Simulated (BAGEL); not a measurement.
**A workflow on singlet GeH2ClO+**

Wanted: the energy (singlet GeH2ClO+, HF/cc-pVDZ), then a single-point energy (doublet GeH2ClO, NEVPT2(3,3)/cc-pVDZ), then the energy (doublet GeH2ClO, CASPT2(3,3)/cc-pVDZ) of ClGeH2O. 

The calculation is run with BAGEL 1.2.2.

### 1 The system as given

GeH2ClO+: 5 atoms, total charge +1, spin state singlet. As SMILES of the parent species, `[O][GeH2][Cl]`. The shape is that of a PBE0-D4/def2-TZVP optimisation. That shape belongs to the parent species and isn't relaxed for this state.

Bond lengths: O1–Ge2 1.781 Å, Ge2–Cl3 2.144 Å, Ge2–H4 1.531 Å, Ge2–H5 1.531 Å. Angles: O1–Ge2–Cl3 110.8°, O1–Ge2–H4 106.5°, O1–Ge2–H5 106.5°, Cl3–Ge2–H4 108.2°, Cl3–Ge2–H5 108.2°, H4–Ge2–H5 116.7°.

### 2 A single-point energy at HF/cc-pVDZ (density fitting with svp-jkfit) (run 1)

Input file input.json:

```json
{ "bagel" : [

{
  "title" : "molecule",
  "basis" : "cc-pvdz.json",
  "df_basis" : "svp-jkfit",
  "angstrom" : true,
  "geometry" : [
    { "atom" : "O", "xyz" : [      -0.272400,      -0.591798,       1.625501 ] },
    { "atom" : "Ge", "xyz" : [       0.123700,      -0.081198,      -0.034499 ] },
    { "atom" : "Cl", "xyz" : [      -1.347100,       1.290102,      -0.778899 ] },
    { "atom" : "H", "xyz" : [       0.081000,      -1.343800,      -0.899000 ] },
    { "atom" : "H", "xyz" : [       1.464600,       0.653002,       0.045401 ] }
  ]
},

{ "title" : "hf", "charge" : 1 },

{ "title" : "print", "file" : "orbitals.molden", "orbitals" : true }

]}
```

The basis set cc-pVDZ is read from a file made from the Basis Set Exchange's data (not shown).

Run with:

```
BAGEL_NUM_THREADS=1 BAGEL input.json > input.out
```

Output:

```text
* using 1 threads per process

  ===============================================================
  ===============================================================

  *** Geometry ***

  { "atom" : "O", "xyz" : [     -0.514761,     -1.118336,      3.071752 ] },
  { "atom" : "Ge", "xyz" : [      0.233759,     -0.153442,     -0.065194 ] },
  { "atom" : "Cl", "xyz" : [     -2.545650,      2.437939,     -1.471906 ] },
  { "atom" : "H", "xyz" : [      0.153068,     -2.539414,     -1.698864 ] },
  { "atom" : "H", "xyz" : [      2.767693,      1.233995,      0.085795 ] },

  Number of auxiliary basis functions:      507

  Since a DF basis is specified, we compute 2- and 3-index integrals:
    o Being stored without compression. Storage requirement is 0.019 GB

  Number of basis functions:       69
  Number of electrons      :       59

    * METHOD: MOLECULE                             0.33

  *** RHF ***

  === Nuclear Repulsion ===
   264.0476013935

      * DIIS with orbital gradients will be used.

  === RHF iteration (cc-pvdz.json) ===
      0      -2609.74620343          0.02966823           0.10
      1      -2608.96528301          0.05369567           0.10
      2      -2610.29598276          0.00829196           0.09
      3      -2610.34326831          0.00500753           0.09
      4      -2610.35906919          0.00303965           0.09
      5      -2610.37376939          0.00094379           0.10
      6      -2610.37633210          0.00039184           0.10
      7      -2610.37670877          0.00013613           0.10
      8      -2610.37672373          0.00004160           0.10
      9      -2610.37672777          0.00001407           0.09
     10      -2610.37672799          0.00000309           0.09
     11      -2610.37672800          0.00000122           0.10
     12      -2610.37672800          0.00000029           0.10
     13      -2610.37672800          0.00000005           0.13
     14      -2610.37672800          0.00000002           0.09
     15      -2610.37672800          0.00000002           0.09
     16      -2610.37672800          0.00000002           0.08
     17      -2610.37672800          0.00000002           0.09
     18      -2610.37672800          0.00000002           0.09
     19      -2610.37672800          0.00000002           0.09
     20      -2610.37672800          0.00000001           0.09
     21      -2610.37672800          0.00000001           0.10
     22      -2610.37672800          0.00000001           0.10
    * SCF iteration converged.

    * Permanent dipole moment:
           (   -1.141657,     1.176618,    -0.815076) a.u.

    * METHOD: HF                                   2.50

    * METHOD: PRINT                                0.03

  ===============================================================
```

It took 3.6 s on 1 thread of AMD EPYC 7R43 (Zen 3), shared host; peak memory 0.14 GiB.

### 3 Doublet neutral GeH2ClO: the energy at NEVPT2(3,3)/cc-pVDZ (density fitting with svp-jkfit) (run 2)

Input file calc.json:

```json
{ "bagel": [

{
  "title": "molecule",
  "basis": "cc-pvdz.json",
  "df_basis": "svp-jkfit",
  "angstrom": "true",
  "geometry": [
    { "atom": "O", "xyz": [   -0.272400,   -0.591798,    1.625501 ] },
    { "atom": "Ge", "xyz": [    0.123700,   -0.081198,   -0.034499 ] },
    { "atom": "Cl", "xyz": [   -1.347100,    1.290102,   -0.778899 ] },
    { "atom": "H", "xyz": [    0.081000,   -1.343800,   -0.899000 ] },
    { "atom": "H", "xyz": [    1.464600,    0.653002,    0.045401 ] }
  ]
},
{ "title": "hf", "charge": 1 },
{ "title": "casscf", "nstate": 1, "nact": 3, "nclosed": 28, "nspin": 1, "active": [26, 30, 33], "maxiter": 200, "natocc": "true" },
{
  "title": "nevpt2",
  "nstate": 1,
  "nact": 3,
  "nclosed": 28,
  "nspin": 1,
  "active": [26, 30, 33],
  "maxiter": 200,
  "natocc": "true",
  "ncore": 15
},
{ "title": "print", "file": "orbitals.molden", "orbitals": "true" }

]}
```

The basis set cc-pVDZ is read from a file made from the Basis Set Exchange's data (not shown).

Run with:

```
BAGEL_NUM_THREADS=1 BAGEL calc.json > calc.out
```

Output:

```text
* using 1 threads per process

  ===============================================================
  ===============================================================

  *** Geometry ***

  { "atom" : "O", "xyz" : [     -0.514761,     -1.118336,      3.071752 ] },
  { "atom" : "Ge", "xyz" : [      0.233759,     -0.153442,     -0.065194 ] },
  { "atom" : "Cl", "xyz" : [     -2.545650,      2.437939,     -1.471906 ] },
  { "atom" : "H", "xyz" : [      0.153068,     -2.539414,     -1.698864 ] },
  { "atom" : "H", "xyz" : [      2.767693,      1.233995,      0.085795 ] },

  Number of auxiliary basis functions:      507

  Since a DF basis is specified, we compute 2- and 3-index integrals:
    o Being stored without compression. Storage requirement is 0.019 GB

  Number of basis functions:       69
  Number of electrons      :       59

    * METHOD: MOLECULE                             0.34

  *** RHF ***

  === Nuclear Repulsion ===
   264.0476013935

      * DIIS with orbital gradients will be used.

  === RHF iteration (cc-pvdz.json) ===
      0      -2609.74620343          0.02966823           0.11
      1      -2608.96528301          0.05369567           0.11
      2      -2610.29598276          0.00829196           0.09
      3      -2610.34326831          0.00500753           0.09
      4      -2610.35906919          0.00303965           0.10
      5      -2610.37376939          0.00094379           0.10
      6      -2610.37633210          0.00039184           0.10
      7      -2610.37670877          0.00013613           0.10
      8      -2610.37672373          0.00004160           0.10
      9      -2610.37672777          0.00001407           0.10
     10      -2610.37672799          0.00000309           0.10
     11      -2610.37672800          0.00000122           0.09
     12      -2610.37672800          0.00000029           0.12
     13      -2610.37672800          0.00000005           0.10
     14      -2610.37672800          0.00000002           0.09
     15      -2610.37672800          0.00000002           0.09
     16      -2610.37672800          0.00000002           0.09
     17      -2610.37672800          0.00000002           0.09
     18      -2610.37672800          0.00000002           0.09
     19      -2610.37672800          0.00000002           0.09
     20      -2610.37672800          0.00000001           0.10
     21      -2610.37672800          0.00000001           0.10
     22      -2610.37672800          0.00000001           0.10
    * SCF iteration converged.

    * Permanent dipole moment:
           (   -1.141657,     1.176618,    -0.815076) a.u.

    * METHOD: HF                                   2.54

  ---------------------------
      CASSCF calculation
  ---------------------------

    ==== Active orbitals : =====
         Orbital 26
         Orbital 30
         Orbital 33
    ============================

    * nstate   :      1
    * nclosed  :     28
    * nact     :      3
    * nvirt    :     38
  === CASSCF iteration (cc-pvdz.json) ===

    * Using the second-order algorithm

      0  0     -2610.78888775     2.70e-02      0.04

      1  0     -2610.87327819     2.35e-03      0.61

      2  0     -2610.87890843     5.17e-04      0.52

      3  0     -2610.87918447     7.82e-05      0.52

      4  0     -2610.87918915     1.22e-05      0.53

      5  0     -2610.87918925     1.77e-06      0.58

      6  0     -2610.87918926     2.58e-07      0.46

      7  0     -2610.87918926     3.76e-08      0.55

      8  0     -2610.87918926     5.48e-09      0.42

    * Second-order optimization converged. *

     guess   0:   closed 1..                  open .1.

  === FCI iteration ===

      0  0     -2610.87218699     3.04e-02      0.00
      1  0     -2610.87917274     1.52e-03      0.00
      2  0     -2610.87918926     6.60e-06      0.00
      3  0     -2610.87918926     7.28e-10      0.00
      4  0     -2610.87918926     1.58e-10      0.00
      5  0 *   -2610.87918926     2.50e-12      0.00

     * ci vector, state   0, <S^2> = 0.7500
       2a.    -0.9970654945
       .a2    -0.0754029990

    * METHOD: CASSCF                               4.51

    * freezing 15 orbitals

  === DF-NEVPT2 calculation ===

    * 3-index integral transformation done
    * assembly done

      NEVPT2 correlation energy:   -0.3840550970      0.13

          (+0)     -0.2742855034
          (+0)'    -0.0215959709
          (+1)     -0.0172212284
          (+1)'    -0.0003147058
          (+2)     -0.0018800128
          (-1)     -0.0606094144
          (-1)'    -0.0003964400
          (-2)     -0.0077518213

      NEVPT2 total energy:       -2611.2632443542

    * METHOD: NEVPT2                               0.34

    * METHOD: PRINT                                0.03

  ===============================================================
```

It took 8.4 s on 1 thread of AMD EPYC 7R43 (Zen 3), shared host; peak memory 0.14 GiB.

### 4 Doublet neutral GeH2ClO: the energy at CASPT2(3,3)/cc-pVDZ (density fitting with svp-jkfit) (run 3)

Input file job.json:

```json
{ "bagel": [

{
  "title": "molecule",
  "basis": "cc-pvdz.json",
  "df_basis": "svp-jkfit",
  "angstrom": true,
  "geometry": [
    { "atom": "O", "xyz": [   -0.272400,   -0.591798,    1.625501 ] },
    { "atom": "Ge", "xyz": [    0.123700,   -0.081198,   -0.034499 ] },
    { "atom": "Cl", "xyz": [   -1.347100,    1.290102,   -0.778899 ] },
    { "atom": "H", "xyz": [    0.081000,   -1.343800,   -0.899000 ] },
    { "atom": "H", "xyz": [    1.464600,    0.653002,    0.045401 ] }
  ]
},
{
  "title": "hf",
  "charge": 1
},
{
  "title": "casscf",
  "nstate": 1,
  "nact": 3,
  "nclosed": 28,
  "nspin": 1,
  "active": [26, 30, 33],
  "maxiter": 200,
  "natocc": true
},
{
  "title": "print",
  "file": "orbitals.molden",
  "orbitals": true
},
{
  "title": "smith",
  "method": "caspt2",
  "ms": true,
  "xms": true,
  "sssr": true,
  "shift": 0.2,
  "shift_imag": true,
  "ncore": 15
}

]}
```

The basis set cc-pVDZ is read from a file made from the Basis Set Exchange's data (not shown).

Run with:

```
BAGEL_NUM_THREADS=1 BAGEL job.json > job.out
```

Output:

```text
* using 1 threads per process

  ===============================================================
  ===============================================================

  *** Geometry ***

  { "atom" : "O", "xyz" : [     -0.514761,     -1.118336,      3.071752 ] },
  { "atom" : "Ge", "xyz" : [      0.233759,     -0.153442,     -0.065194 ] },
  { "atom" : "Cl", "xyz" : [     -2.545650,      2.437939,     -1.471906 ] },
  { "atom" : "H", "xyz" : [      0.153068,     -2.539414,     -1.698864 ] },
  { "atom" : "H", "xyz" : [      2.767693,      1.233995,      0.085795 ] },

  Number of auxiliary basis functions:      507

  Since a DF basis is specified, we compute 2- and 3-index integrals:
    o Being stored without compression. Storage requirement is 0.019 GB

  Number of basis functions:       69
  Number of electrons      :       59

    * METHOD: MOLECULE                             0.40

  *** RHF ***

  === Nuclear Repulsion ===
   264.0476013935

      * DIIS with orbital gradients will be used.

  === RHF iteration (cc-pvdz.json) ===
      0      -2609.74620343          0.02966823           0.10
      1      -2608.96528301          0.05369567           0.11
      2      -2610.29598276          0.00829196           0.09
      3      -2610.34326831          0.00500753           0.12
      4      -2610.35906919          0.00303965           0.10
      5      -2610.37376939          0.00094379           0.09
      6      -2610.37633210          0.00039184           0.09
      7      -2610.37670877          0.00013613           0.09
      8      -2610.37672373          0.00004160           0.09
      9      -2610.37672777          0.00001407           0.09
     10      -2610.37672799          0.00000309           0.09
     11      -2610.37672800          0.00000122           0.09
     12      -2610.37672800          0.00000029           0.13
     13      -2610.37672800          0.00000005           0.10
     14      -2610.37672800          0.00000002           0.09
     15      -2610.37672800          0.00000002           0.10
     16      -2610.37672800          0.00000002           0.09
     17      -2610.37672800          0.00000002           0.09
     18      -2610.37672800          0.00000002           0.09
     19      -2610.37672800          0.00000002           0.10
     20      -2610.37672800          0.00000001           0.09
     21      -2610.37672800          0.00000001           0.11
     22      -2610.37672800          0.00000001           0.10
    * SCF iteration converged.

    * Permanent dipole moment:
           (   -1.141657,     1.176618,    -0.815076) a.u.

    * METHOD: HF                                   2.55

  ---------------------------
      CASSCF calculation
  ---------------------------

    ==== Active orbitals : =====
         Orbital 26
         Orbital 30
         Orbital 33
    ============================

    * nstate   :      1
    * nclosed  :     28
    * nact     :      3
    * nvirt    :     38
  === CASSCF iteration (cc-pvdz.json) ===

    * Using the second-order algorithm

      0  0     -2610.78888775     2.70e-02      0.03

      1  0     -2610.87327819     2.35e-03      0.61

      2  0     -2610.87890843     5.17e-04      0.48

      3  0     -2610.87918447     7.82e-05      0.53

      4  0     -2610.87918915     1.22e-05      0.52

      5  0     -2610.87918925     1.77e-06      0.63

      6  0     -2610.87918926     2.58e-07      0.53

      7  0     -2610.87918926     3.76e-08      0.66

      8  0     -2610.87918926     5.48e-09      0.44

    * Second-order optimization converged. *

     guess   0:   closed 1..                  open .1.

  === FCI iteration ===

      0  0     -2610.87218699     3.04e-02      0.00
      1  0     -2610.87917274     1.52e-03      0.00
      2  0     -2610.87918926     6.60e-06      0.00
      3  0     -2610.87918926     7.28e-10      0.00
      4  0     -2610.87918926     1.58e-10      0.00
      5  0 *   -2610.87918926     2.50e-12      0.00

     * ci vector, state   0, <S^2> = 0.7500
       2a.    -0.9970654945
       .a2    -0.0754029990

    * METHOD: CASSCF                               4.65

    * METHOD: PRINT                                0.03

  === SMITH program ===

    * freezing 15 orbitals

    * Approximate memory requirement for SMITH calulation per MPI process:
      o Storage requirement for T-amplitude, lambda, and residual is 0.01 GB
      o Storage requirement for MO integrals is 0.00 GB
    * Calculating and saving rdm4f

    * Zeroth order energy : state  0       -1.2771588614

    * CASPT2 iteration is performed using orthogonal basis

      -------------------------------------------  CASPT2 iteration  ---------------------------------------------------
       #      aibj      arbs      arbi      airj      risj      airs      arst      rist         Etot      error   time
      ------------------------------------------------------------------------------------------------------------------

       0  -0.27341  -0.00899  -0.06431  -0.01838  -0.00218  -0.01958  -0.00046  -0.00034   -0.3876392  0.0014300   0.09
       1  -0.27353  -0.00901  -0.06442  -0.01853  -0.00228  -0.01976  -0.00046  -0.00035   -0.3883315  0.0002118   0.07
       2  -0.27353  -0.00901  -0.06441  -0.01853  -0.00228  -0.01977  -0.00046  -0.00035   -0.3883514  0.0000389   0.07
       3  -0.27353  -0.00901  -0.06441  -0.01853  -0.00228  -0.01977  -0.00046  -0.00035   -0.3883519  0.0000065   0.07
       4  -0.27353  -0.00901  -0.06441  -0.01853  -0.00229  -0.01977  -0.00046  -0.00035   -0.3883519  0.0000010   0.08
       5  -0.27353  -0.00901  -0.06441  -0.01853  -0.00229  -0.01977  -0.00046  -0.00035   -0.3883519  0.0000002   0.08

      ------------------------------------------------------------------------------------------------------------------

    * CASPT2 energy : state  0    -2611.2696197069
        w/o shift correction      -2611.2675412042
        reference weight              0.8838739032

    * METHOD: SMITH                                0.74

  ===============================================================
```

It took 9 s on 1 thread of AMD EPYC 7R43 (Zen 3), shared host; peak memory 0.14 GiB.

### 5 Summary of results

| quantity | value |
| --- | --- |
| run 1, HF/cc-pVDZ: total energy | -2610.37673 Eh |
| run 1, HF/cc-pVDZ: HOMO energy | -17.77 eV |
| run 1, HF/cc-pVDZ: LUMO energy | -10.62 eV |
| run 1, HF/cc-pVDZ: HOMO–LUMO gap | 7.15 eV |
| doublet neutral GeH2ClO, run 2: total energy | -2611.26324 Eh |
| doublet neutral GeH2ClO, run 3: total energy | -2611.26962 Eh |
